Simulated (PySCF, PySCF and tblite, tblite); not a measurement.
# C9H12O2: conformers and averaged spectra, part 3 of 3

PySCF and tblite. Atoms count from 0.

## 8. Shieldings, conformer 4: PBE0/6-31G*

What the job is given:

```
{"job": {"xc": "PBE0", "basis": "6-31G*", "kind": "nmr", "pop": false}, "charge": 0, "multiplicity": 1}
C     -3.591662    -0.514361     0.468995
C     -2.785434     0.454568     0.079971
C     -1.364588     0.309869    -0.382492
C     -0.797078    -1.101561    -0.265887
C      0.641192    -1.133261    -0.766823
C      1.468246    -0.126869    -0.025936
O      2.764788    -0.479228     0.033269
C      3.679287     0.386148     0.671776
C      0.921908     0.986977     0.492195
C     -0.482690     1.330692     0.348288
O     -0.924137     2.388693     0.748177
H     -4.596244    -0.303246     0.793575
H     -3.304937    -1.552084     0.479618
H     -3.124763     1.481667     0.097964
H     -1.329153     0.619384    -1.438890
H     -1.404127    -1.793273    -0.851642
H     -0.827389    -1.415505     0.779542
H      1.087561    -2.120581    -0.637811
H      0.670743    -0.895005    -1.834951
H      4.653737    -0.089626     0.577856
H      3.699658     1.365614     0.186168
H      3.431684     0.510464     1.729503
H      1.508646     1.717509     1.028236
```

What it wrote:

```text
coarse grid: 19392 points
cycle   1  E = -499.9120834696  dE =  1.844e+00  |g| = 9.273e-01  |ddm| = 4.614e+00
cycle   2  E = -499.4479221274  dE =  4.642e-01  |g| = 1.760e+00  |ddm| = 2.954e+00
cycle   3  E = -500.0813604397  dE = -6.334e-01  |g| = 2.748e-01  |ddm| = 2.318e+00
cycle   4  E = -500.0979699154  dE = -1.661e-02  |g| = 8.118e-02  |ddm| = 3.515e-01
cycle   5  E = -500.0990192056  dE = -1.049e-03  |g| = 3.620e-02  |ddm| = 8.842e-02
cycle   6  E = -500.0992808154  dE = -2.616e-04  |g| = 8.773e-03  |ddm| = 3.845e-02
cycle   7  E = -500.0992970375  dE = -1.622e-05  |g| = 3.175e-03  |ddm| = 1.138e-02
cycle   8  E = -500.0992991784  dE = -2.141e-06  |g| = 9.997e-04  |ddm| = 3.360e-03
final grid: 187752 points
cycle   9  E = -500.0038258072  dE = -5.148e-05  |g| = 1.487e-02  |ddm| = 4.603e-02
cycle  10  E = -500.0037376609  dE =  8.815e-05  |g| = 2.582e-02  |ddm| = 3.630e-02
cycle  11  E = -500.0038726273  dE = -1.350e-04  |g| = 3.763e-03  |ddm| = 2.554e-02
cycle  12  E = -500.0038755571  dE = -2.930e-06  |g| = 5.780e-04  |ddm| = 3.491e-03
cycle  13  E = -500.0038756145  dE = -5.732e-08  |g| = 2.182e-04  |ddm| = 6.713e-04
cycle  14  E = -500.0038756234  dE = -8.912e-09  |g| = 6.362e-05  |ddm| = 2.608e-04
cycle  15  E = -500.0038756242  dE = -8.736e-10  |g| = 2.844e-05  |ddm| = 9.889e-05
converged SCF energy = -500.0038756242

GIAO shielding tensors (ppm)
atom      isotropic    diamagn.    paramagn.     s11        s22        s33       span
  0 C       90.054     257.320    -167.267     -6.161     95.053    181.269    187.430
  1 C       63.500     250.172    -186.672    -40.453     60.221    170.732    211.185
  2 C      148.624     251.500    -102.875    137.258    153.612    155.002     17.743
  3 C      169.946     249.428     -79.481    163.882    169.535    176.423     12.542
  4 C      165.859     251.054     -85.195    159.688    162.756    175.134     15.445
  5 C       27.345     253.165    -225.819    -65.774     31.588    116.221    181.995
  6 O      211.685     391.420    -179.735    115.308    217.891    301.857    186.549
  7 C      143.141     243.734    -100.594    114.973    126.357    188.093     73.121
  8 C       97.733     259.397    -161.664     42.080     92.573    158.546    116.466
  9 C       12.234     247.166    -234.932    -60.934    -15.454    113.090    174.025
 10 O     -219.160     397.201    -616.361   -750.795   -287.453    380.769   1131.564
 11 H       27.263      27.499      -0.236     25.400     25.828     30.561      5.161
 12 H       27.497      33.538      -6.041     24.934     25.479     32.077      7.143
 13 H       25.265      28.834      -3.569     22.876     24.664     28.254      5.378
 14 H       29.492      32.178      -2.685     26.084     29.389     33.004      6.920
 15 H       30.272      33.193      -2.920     24.698     30.211     35.908     11.210
 16 H       30.473      34.122      -3.649     25.810     30.652     34.956      9.146
 17 H       30.099      31.778      -1.679     25.186     30.194     34.917      9.731
 18 H       29.843      31.810      -1.967     26.193     28.772     34.564      8.372
 19 H       28.324      27.774       0.550     24.249     26.978     33.745      9.497
 20 H       28.761      27.883       0.878     25.420     26.615     34.247      8.828
 21 H       28.731      28.212       0.519     25.430     26.581     34.181      8.751
 22 H       27.454      32.543      -5.088     24.505     26.648     31.210      6.705
```

It took 33 s on 1 thread of Intel Xeon Platinum 8488C, shared host; peak memory 0.87 GiB.

In short: HOMO -6.55 eV, LUMO -0.65 eV; dipole 3.81 D.

## 9. Shieldings, conformer 5: PBE0/6-31G*

What the job is given:

```
{"job": {"xc": "PBE0", "basis": "6-31G*", "kind": "nmr", "pop": false}, "charge": 0, "multiplicity": 1}
C     -2.963682     0.284320     0.608091
C     -2.212658     0.681251    -0.402254
C     -1.258556    -0.153598    -1.214184
C     -0.900238    -1.511629    -0.618427
C     -0.074642    -1.344726     0.652371
C      1.119250    -0.478032     0.392475
O      2.127552    -0.740008     1.242583
C      3.311315     0.024130     1.156724
C      1.126752     0.447624    -0.583704
C     -0.009425     0.700072    -1.448213
O      0.002873     1.567574    -2.298785
H     -3.627702     0.969664     1.107198
H     -2.975573    -0.727693     0.975265
H     -2.268202     1.709144    -0.738410
H     -1.724322    -0.293059    -2.198491
H     -0.315701    -2.070757    -1.353001
H     -1.805916    -2.082300    -0.409826
H     -0.676343    -0.871292     1.432752
H      0.265576    -2.308825     1.034174
H      3.961511    -0.346283     1.946966
H      3.798300    -0.110843     0.187217
H      3.107768     1.086451     1.315481
H      1.987310     1.070183    -0.775924
```

What it wrote:

```text
coarse grid: 19392 points
cycle   1  E = -499.9134551319  dE =  1.847e+00  |g| = 9.244e-01  |ddm| = 4.609e+00
cycle   2  E = -499.4591772610  dE =  4.543e-01  |g| = 1.746e+00  |ddm| = 2.884e+00
cycle   3  E = -500.0796015051  dE = -6.204e-01  |g| = 2.807e-01  |ddm| = 2.258e+00
cycle   4  E = -500.0970354933  dE = -1.743e-02  |g| = 8.171e-02  |ddm| = 3.639e-01
cycle   5  E = -500.0981376579  dE = -1.102e-03  |g| = 3.523e-02  |ddm| = 8.875e-02
cycle   6  E = -500.0983837073  dE = -2.460e-04  |g| = 9.321e-03  |ddm| = 3.773e-02
cycle   7  E = -500.0984021566  dE = -1.845e-05  |g| = 3.067e-03  |ddm| = 1.156e-02
cycle   8  E = -500.0984040600  dE = -1.903e-06  |g| = 1.085e-03  |ddm| = 3.296e-03
final grid: 187752 points
cycle   9  E = -500.0024485020  dE = -5.453e-05  |g| = 1.499e-02  |ddm| = 4.630e-02
cycle  10  E = -500.0023546045  dE =  9.390e-05  |g| = 2.638e-02  |ddm| = 3.685e-02
cycle  11  E = -500.0024961027  dE = -1.415e-04  |g| = 3.724e-03  |ddm| = 2.619e-02
cycle  12  E = -500.0024989418  dE = -2.839e-06  |g| = 6.165e-04  |ddm| = 3.446e-03
cycle  13  E = -500.0024990084  dE = -6.664e-08  |g| = 2.239e-04  |ddm| = 7.093e-04
cycle  14  E = -500.0024990181  dE = -9.660e-09  |g| = 6.310e-05  |ddm| = 2.657e-04
cycle  15  E = -500.0024990189  dE = -8.392e-10  |g| = 2.969e-05  |ddm| = 1.011e-04
converged SCF energy = -500.0024990189

GIAO shielding tensors (ppm)
atom      isotropic    diamagn.    paramagn.     s11        s22        s33       span
  0 C       88.778     258.460    -169.682    -11.380     96.248    181.466    192.847
  1 C       65.373     252.727    -187.354    -37.948     71.602    162.464    200.412
  2 C      148.276     247.336     -99.060    135.886    145.184    163.757     27.871
  3 C      171.807     247.727     -75.920    161.591    170.535    183.294     21.703
  4 C      170.244     251.875     -81.632    159.138    165.533    186.060     26.921
  5 C       27.448     252.131    -224.682    -65.347     31.735    115.956    181.303
  6 O      211.316     392.316    -181.000    112.871    218.334    302.742    189.871
  7 C      143.307     244.444    -101.137    114.994    126.750    188.177     73.183
  8 C       97.396     259.745    -162.348     42.412     89.309    160.467    118.055
  9 C       10.780     246.967    -236.186    -64.528    -18.309    115.178    179.706
 10 O     -221.837     398.128    -619.965   -739.514   -280.898    354.901   1094.415
 11 H       27.112      29.211      -2.100     24.490     26.229     30.617      6.127
 12 H       27.130      33.527      -6.397     23.710     26.053     31.627      7.917
 13 H       26.336      29.945      -3.610     23.714     26.072     29.221      5.506
 14 H       29.304      29.930      -0.625     25.713     28.128     34.072      8.358
 15 H       30.286      31.127      -0.841     26.143     28.860     35.856      9.713
 16 H       30.133      31.673      -1.540     26.548     28.002     35.849      9.301
 17 H       29.292      33.927      -4.634     24.300     30.039     33.539      9.238
 18 H       30.426      31.923      -1.497     25.492     30.329     35.458      9.965
 19 H       28.358      28.221       0.137     24.239     26.997     33.837      9.598
 20 H       28.755      28.166       0.588     25.382     26.557     34.325      8.944
 21 H       28.805      28.918      -0.113     25.453     26.703     34.257      8.804
 22 H       27.455      32.934      -5.479     24.531     26.801     31.032      6.501
```

It took 34 s on 1 thread of Intel Xeon Platinum 8488C, shared host; peak memory 0.88 GiB.

Key values: HOMO -6.49 eV, LUMO -0.68 eV; dipole 3.61 D.

## 10. Shieldings, conformer 6: PBE0/6-31G*

What the job is given:

```
{"job": {"xc": "PBE0", "basis": "6-31G*", "kind": "nmr", "pop": false}, "charge": 0, "multiplicity": 1}
C     -3.120893     1.386788    -0.068631
C     -2.844118     0.170087    -0.497568
C     -1.448262    -0.386532    -0.574616
C     -0.921460    -0.737277     0.820665
C      0.475704    -1.334354     0.720979
C      1.383582    -0.403048    -0.025002
O      2.672489    -0.565184     0.326654
C      3.658930     0.213904    -0.315499
C      0.911015     0.468572    -0.932650
C     -0.494901     0.570729    -1.293325
O     -0.878952     1.340857    -2.149117
H     -4.130925     1.755166    -0.018319
H     -2.347456     2.074340     0.230650
H     -3.640970    -0.493096    -0.804976
H     -1.460349    -1.301088    -1.181750
H     -1.599319    -1.445264     1.301293
H     -0.893993     0.168621     1.429234
H      0.900217    -1.526602     1.707688
H      0.436870    -2.289209     0.186977
H      3.509874     1.279213    -0.119215
H      4.610338    -0.105597     0.105772
H      3.657763     0.040509    -1.395072
H      1.560063     1.145450    -1.467367
```

What it wrote:

```text
coarse grid: 19392 points
cycle   1  E = -499.9022361859  dE =  1.842e+00  |g| = 9.347e-01  |ddm| = 4.611e+00
cycle   2  E = -499.4148842030  dE =  4.874e-01  |g| = 1.788e+00  |ddm| = 3.111e+00
cycle   3  E = -500.0753922280  dE = -6.605e-01  |g| = 2.782e-01  |ddm| = 2.449e+00
cycle   4  E = -500.0923592673  dE = -1.697e-02  |g| = 8.524e-02  |ddm| = 3.623e-01
cycle   5  E = -500.0935356554  dE = -1.176e-03  |g| = 3.693e-02  |ddm| = 9.055e-02
cycle   6  E = -500.0938064101  dE = -2.708e-04  |g| = 8.889e-03  |ddm| = 3.806e-02
cycle   7  E = -500.0938230655  dE = -1.666e-05  |g| = 3.255e-03  |ddm| = 1.169e-02
cycle   8  E = -500.0938252924  dE = -2.227e-06  |g| = 1.055e-03  |ddm| = 3.492e-03
final grid: 187752 points
cycle   9  E = -499.9981590956  dE = -4.832e-05  |g| = 1.490e-02  |ddm| = 4.416e-02
cycle  10  E = -499.9980675799  dE =  9.152e-05  |g| = 2.617e-02  |ddm| = 3.658e-02
cycle  11  E = -499.9982057110  dE = -1.381e-04  |g| = 3.773e-03  |ddm| = 2.609e-02
cycle  12  E = -499.9982086801  dE = -2.969e-06  |g| = 6.015e-04  |ddm| = 3.550e-03
cycle  13  E = -499.9982087415  dE = -6.139e-08  |g| = 2.245e-04  |ddm| = 6.937e-04
cycle  14  E = -499.9982087511  dE = -9.658e-09  |g| = 6.251e-05  |ddm| = 2.678e-04
cycle  15  E = -499.9982087520  dE = -8.301e-10  |g| = 2.894e-05  |ddm| = 9.400e-05
converged SCF energy = -499.9982087520

GIAO shielding tensors (ppm)
atom      isotropic    diamagn.    paramagn.     s11        s22        s33       span
  0 C       80.144     258.352    -178.208    -24.330     88.600    176.161    200.491
  1 C       64.204     250.310    -186.106    -47.440     70.984    169.068    216.508
  2 C      147.918     251.959    -104.041    140.010    143.355    160.389     20.378
  3 C      161.938     248.446     -86.509    148.145    161.096    176.571     28.426
  4 C      165.087     250.944     -85.856    159.213    162.333    173.716     14.503
  5 C       28.036     253.042    -225.006    -64.399     32.406    116.103    180.502
  6 O      213.195     391.454    -178.260    118.695    219.513    301.376    182.681
  7 C      143.226     244.012    -100.786    115.023    126.663    187.992     72.969
  8 C       96.763     260.021    -163.259     41.062     90.257    158.969    117.907
  9 C       10.501     246.130    -235.629    -64.159    -19.318    114.980    179.139
 10 O     -243.129     397.658    -640.787   -801.912   -299.748    372.275   1174.187
 11 H       26.951      27.477      -0.526     24.319     26.534     29.999      5.681
 12 H       27.201      34.495      -7.294     23.165     26.368     32.069      8.905
 13 H       26.023      27.669      -1.646     24.416     25.499     28.154      3.739
 14 H       29.631      32.381      -2.750     26.289     29.319     33.284      6.995
 15 H       30.352      31.938      -1.587     25.526     30.189     35.340      9.814
 16 H       30.415      33.775      -3.360     26.416     30.487     34.343      7.927
 17 H       30.197      31.611      -1.415     25.571     30.061     34.957      9.386
 18 H       29.850      31.451      -1.601     26.023     29.006     34.522      8.499
 19 H       28.715      28.612       0.102     25.355     26.628     34.160      8.806
 20 H       28.329      27.913       0.415     24.287     26.965     33.734      9.447
 21 H       28.763      27.923       0.840     25.530     26.560     34.201      8.671
 22 H       27.354      32.987      -5.632     24.612     26.373     31.078      6.465
```

Wall time 33 s (1 thread of Intel Xeon Platinum 8488C, shared host); peak memory 0.87 GiB.

In short: HOMO -6.49 eV, LUMO -0.60 eV; dipole 3.70 D.

## 11. The ensemble: properties at PBE0/6-31G*

What the job is given:

```
{"job": {"study": "conf", "smiles": "C=C[C@@H]1CCC(OC)=CC1=O", "search": {"seed": 7839, "n_embed": 150, "ff_keep": 22, "window": 3.0, "nmax": 10, "temps": [220, 260, 298.15, 340, 380], "t_ref": 298.15, "order": 0.001}, "level": {"nmr": {"xc": "PBE0", "basis": "6-31G*"}}, "kind": "conf"}, "charge": 0, "multiplicity": 1}
C     -3.591662    -0.514361     0.468995
C     -2.785434     0.454568     0.079971
C     -1.364588     0.309869    -0.382492
C     -0.797078    -1.101561    -0.265887
C      0.641192    -1.133261    -0.766823
C      1.468246    -0.126869    -0.025936
O      2.764788    -0.479228     0.033269
C      3.679287     0.386148     0.671776
C      0.921908     0.986977     0.492195
C     -0.482690     1.330692     0.348288
O     -0.924137     2.388693     0.748177
H     -4.596244    -0.303246     0.793575
H     -3.304937    -1.552084     0.479618
H     -3.124763     1.481667     0.097964
H     -1.329153     0.619384    -1.438890
H     -1.404127    -1.793273    -0.851642
H     -0.827389    -1.415505     0.779542
H      1.087561    -2.120581    -0.637811
H      0.670743    -0.895005    -1.834951
H      4.653737    -0.089626     0.577856
H      3.699658     1.365614     0.186168
H      3.431684     0.510464     1.729503
H      1.508646     1.717509     1.028236
```

What it wrote:

```text
conformer  sym    E(xTB)   E(DFT)   G(298.15 K)  weight  dipole/D
    1     C1      0.000    0.892    1.011   0.0815    3.780
    2     C1      0.371    0.845    0.669   0.1451    3.815
    3     C1      0.345    0.544    0.570   0.1714    3.741
    4     C1      0.881    0.000    0.000   0.4486    3.807
    5     C1      0.827    0.398    0.643   0.1516    3.614
    6     C1      1.718    3.394    3.238   0.0019    3.700

mean shielding (ppm) by class
class atoms           220 K      260 K   298.15 K      340 K      380 K
  0 C  0             87.689     87.332     87.071     86.847     86.675
  1 C  1             64.245     64.354     64.433       64.5      64.55
  2 C  2            147.529    147.323    147.168    147.034    146.932
  3 C  3            169.102    168.954     168.84    168.739    168.658
  4 C  4            167.044    167.187    167.286    167.366    167.422
  5 C  5             27.676      27.73      27.77     27.805     27.831
  6 O  6            212.074    212.138    212.186    212.227    212.259
  7 C  7            143.205    143.213    143.218    143.223    143.226
  8 C  8             97.731     97.734     97.736     97.738     97.738
  9 C  9             11.491     11.411     11.357     11.314     11.284
 10 O  10           -228.71   -230.009    -230.93   -231.695    -232.26
 11 H  11            27.213     27.208     27.204     27.202       27.2
 12 H  12            27.334     27.312     27.296     27.283     27.274
 13 H  13            25.741     25.803     25.848     25.884     25.911
 14 H  14            29.469     29.466     29.465     29.464     29.463
 15 H  15            30.297     30.301     30.303     30.305     30.306
 16 H  16            30.442     30.438     30.436     30.433     30.432
 17 H  17            29.915     29.893     29.878     29.866     29.858
 18 H  18            30.015     30.034     30.047     30.057     30.064
 19 H  19,20,21      28.614     28.614     28.615     28.615     28.615
 20 H  22            27.454     27.454     27.454     27.454     27.454
```

The search (ETKDG and KDG, MMFF94s, GFN2-xTB) embedded 150 structures, kept 17 distinct ones after the force field and 11 after xTB; 6 were carried on (window 3.0 kcal/mol at the search's own energies). Energies: PBE0/6-31G* with D3(BJ).

The conformers at 298 K:

| no. | group | mirror pair | ΔE xTB | ΔE DFT | ΔG | weight (%) | μ (D) | C0–C1–C2–C3 (°) | C4–C5–O6–C7 (°) | A, B, C (GHz) |
| --- | --- | --- | --- | --- | --- | --- | --- | --- | --- | --- |
| 1 | C1 | no | 0.00 | 0.89 | 1.01 | 8.1 | 3.78 | -120 | -178 | 1.89, 0.74, 0.63 |
| 2 | C1 | no | 0.37 | 0.84 | 0.67 | 14.5 | 3.81 | -124 | 178 | 2.52, 0.65, 0.54 |
| 3 | C1 | no | 0.34 | 0.54 | 0.57 | 17.1 | 3.74 | 125 | -178 | 1.69, 0.83, 0.74 |
| 4 | C1 | no | 0.88 | 0.00 | 0.00 | 44.9 | 3.81 | -5 | 178 | 2.31, 0.68, 0.55 |
| 5 | C1 | no | 0.83 | 0.40 | 0.64 | 15.2 | 3.61 | -14 | -178 | 1.72, 0.82, 0.65 |
| 6 | C1 | no | 1.72 | 3.39 | 3.24 | 0.2 | 3.70 | 74 | 178 | 2.32, 0.70, 0.58 |

Energies in kcal/mol. ΔG holds xTB vibrations and rotation, symmetry numbers and mirror pairs.

Weights (%) by temperature:

| no. | 220 K | 260 K | 298 K | 340 K | 380 K |
| --- | --- | --- | --- | --- | --- |
| 4 | 55.3 | 49.2 | 44.9 | 41.2 | 38.5 |
| 3 | 15.1 | 16.4 | 17.1 | 17.6 | 17.9 |
| 5 | 13.1 | 14.3 | 15.2 | 15.8 | 16.3 |
| 2 | 11.1 | 13.1 | 14.5 | 15.7 | 16.6 |
| 1 | 5.4 | 6.9 | 8.1 | 9.3 | 10.2 |
| 6 | 0.0 | 0.1 | 0.2 | 0.4 | 0.6 |

Other ways of weighting, at the same temperature:

| scheme | 4 | 3 | 5 | 2 | 1 | 6 | mean μ (D) |
| --- | --- | --- | --- | --- | --- | --- | --- |
| DFT free energy | 45 | 17 | 15 | 14 | 8 | 0 | 3.77 |
| DFT energy, symmetry counted | 42 | 17 | 22 | 10 | 9 | 0 | 3.75 |
| DFT energy alone | 42 | 17 | 22 | 10 | 9 | 0 | 3.75 |
| xTB energy, symmetry counted | 9 | 21 | 9 | 20 | 38 | 2 | 3.76 |
| xTB free energy | 9 | 21 | 6 | 28 | 32 | 3 | 3.77 |
| lowest conformer only | 100 | 0 | 0 | 0 | 0 | 0 | 3.81 |
| equal weights | 17 | 17 | 17 | 17 | 17 | 17 | 3.74 |

Shifts against references run at the same level (¹⁷O H2O 326.0, ¹³C TMS 196.4, ¹H TMS 32.41 ppm of shielding), by class of atoms, at 298 K:

| atoms | environment | no. 4 | no. 3 | no. 5 | average |
| --- | --- | --- | --- | --- | --- |
| C9 | ketone carbonyl carbon | 184.2 | 186.9 | 185.6 | 185.0 |
| C5 | alkene carbon bearing oxygen | 169.0 | 168.0 | 168.9 | 168.6 |
| C1 | alkene CH | 132.9 | 130.9 | 131.0 | 132.0 |
| C0 | terminal =CH2 carbon | 106.3 | 112.9 | 107.6 | 109.3 |
| C8 | β carbon of an enol-ether or enamine type C=C | 98.7 | 98.4 | 99.0 | 98.7 |
| C7 | methyl carbon bonded to O | 53.2 | 53.1 | 53.1 | 53.2 |
| C2 | sp3 CH α to a carbonyl | 47.8 | 48.7 | 48.1 | 49.2 |
| C4 | allylic sp3 CH2 | 30.5 | 27.6 | 26.1 | 29.1 |
| C3 | sp3 CH2 in a ring | 26.4 | 29.3 | 24.6 | 27.5 |
| H13 | hydrogen on an alkene CH | 7.15 | 6.08 | 6.08 | 6.56 |
| H11 | hydrogen on a terminal =CH2 carbon | 5.15 | 5.33 | 5.30 | 5.21 |
| H12 | hydrogen on a terminal =CH2 carbon | 4.91 | 5.32 | 5.28 | 5.12 |
| H22 | hydrogen on a β carbon of an enol-ether or enamine type C=C | 4.96 | 4.96 | 4.96 | 4.96 |
| H19, H20, H21 | hydrogen on a methyl carbon bonded to O | 3.81 | 3.78 | 3.77 | 3.80 |
| H14 | hydrogen on an sp3 CH α to a carbonyl | 2.92 | 2.93 | 3.11 | 2.95 |
| H17 | hydrogen on an allylic sp3 CH2 | 2.31 | 2.68 | 3.12 | 2.53 |
| H18 | hydrogen on an allylic sp3 CH2 | 2.57 | 2.04 | 1.99 | 2.36 |
| H15 | hydrogen on an sp3 CH2 in a ring | 2.14 | 2.12 | 2.13 | 2.11 |
| H16 | hydrogen on an sp3 CH2 in a ring | 1.94 | 1.81 | 2.28 | 1.98 |
| O10 | ketone oxygen | 545.1 | 580.2 | 547.8 | 556.9 |
| O6 | ether oxygen | 114.3 | 112.9 | 114.6 | 113.8 |

Effective distances for nuclear Overhauser effects, ⟨r⁻⁶⟩^(−1/6) over all pairs of two classes (Å): H17···H18 1.76; H15···H16 1.77; H11···H12 1.83; H11···H13 2.42; H15···H18 2.46; H14···H15 2.47; H16···H17 2.47; H19···H22 2.52.

## 12. Results

The summary covers parts 1 to 3.

| quantity | value |
| --- | --- |
| conformers | 6; the first in weight is no. 4 (C1), 45 % at 298 K |
| root-mean-square dipole | 3.77 D |
| averaged ¹³C shifts (PBE0/6-31G*) | 185.0, 168.6, 132.0, 109.3, 98.7, 53.2, 49.2, 29.1, 27.5 ppm |
| averaged ¹H shifts (PBE0/6-31G*) | 6.56, 5.21, 5.12, 4.96, 3.80, 2.95, 2.53, 2.36, 2.11, 1.98 ppm |

What this shows: Conformer 4 leads with 45 % at 298 K, and its share goes from 55 % at 220 K to 39 % at 380 K. xTB puts no. 1 lowest, DFT no. 4. Among conformers over 5 %, H13 differs by 1.19 ppm, while the average moves by 0.17 ppm from 220 to 380 K.
